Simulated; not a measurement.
# Pb2W: the cost of one run

Computed with an electronic-structure code (DFT PBEsol, scalar-relativistic, plane waves, PAW, unless a step's input says otherwise).

The COD entry's cell or inner coordinates are ideal or old and differ from later refinements, so a difference from it is no clean test against experiment.

2 further runs of the same task are left out: 2 set aside as unsound or not needed. Runs told in other sessions of the task aren't counted.

### Step 1. The system as given

It takes space group I4/mmm (No. 139, tetragonal). Conventional cell: a = 3.305 Å, b = 3.305 Å, c = 8.190 Å, α = 90.00°, β = 90.00°, γ = 90.00°. Ge (site symmetry 4mm) has 5 Ge at 2.67 to 2.74 Å and 5 W at 2.69 to 2.76 Å in its first shell of neighbours. W (site symmetry 4/mmm) is surrounded by 10 Ge at 2.69 to 2.76 Å.

Structure file:

```
Ge W
1.0
    -1.65253    1.65253    4.09519
     1.65253   -1.65253    4.09519
     1.65253    1.65253   -4.09519
Ge W
2 1
Direct
  0.33723 0.33723 0.00000
  0.66277 0.66277 0.00000
  0.00000 0.00000 0.00000
```

This cell was relaxed beforehand with the same method: volume 14.91 Å³/atom, gap on the mesh none (metal).

### Step 2. Ge → Pb: the starting cell

The start of Pb2W: fractional positions of relaxed Ge2W, cell scaled by 1.086, a guess from tabulated radii.

### Step 3. Quick check of gap, pressure and forces (Pb2W)

input.yaml reads:

```yaml
crystal:
  lattice:
    - [-1.7951424869, 1.7951424869, 4.4486108646]
    - [1.7951424869, -1.7951424869, 4.4486108646]
    - [1.7951424869, 1.7951424869, -4.4486108646]
  atoms:
    - { symbol: Pb, position: [0.3372308675, 0.3372308675, 0.0] }
    - { symbol: Pb, position: [0.6627691325, 0.6627691325, 0.0] }
    - { symbol: W, position: [0.0, 0.0, 0.0] }
basis:
  ecutwfc: 420
kpoints:
  mp_grid: { grid: [8, 8, 8] }
hamiltonian:
  xc: pbesol
scf:
  occupations: { method: gaussian, width: 0.1 }
output:
  forces: true
  stress: true
  eigenvalues: true
```

Command:

```bash
$ dft run input.yaml --threads 1 --pin off --max-ram 2560MiB --backend cpu --events-out ev --progress --plain --runs-dir out
```

**Question.** How long does this run take on 1 thread of Arm Neoverse V1, shared host, and how much memory does it need?

About 5.5 s, with a peak of 0.36 GiB.
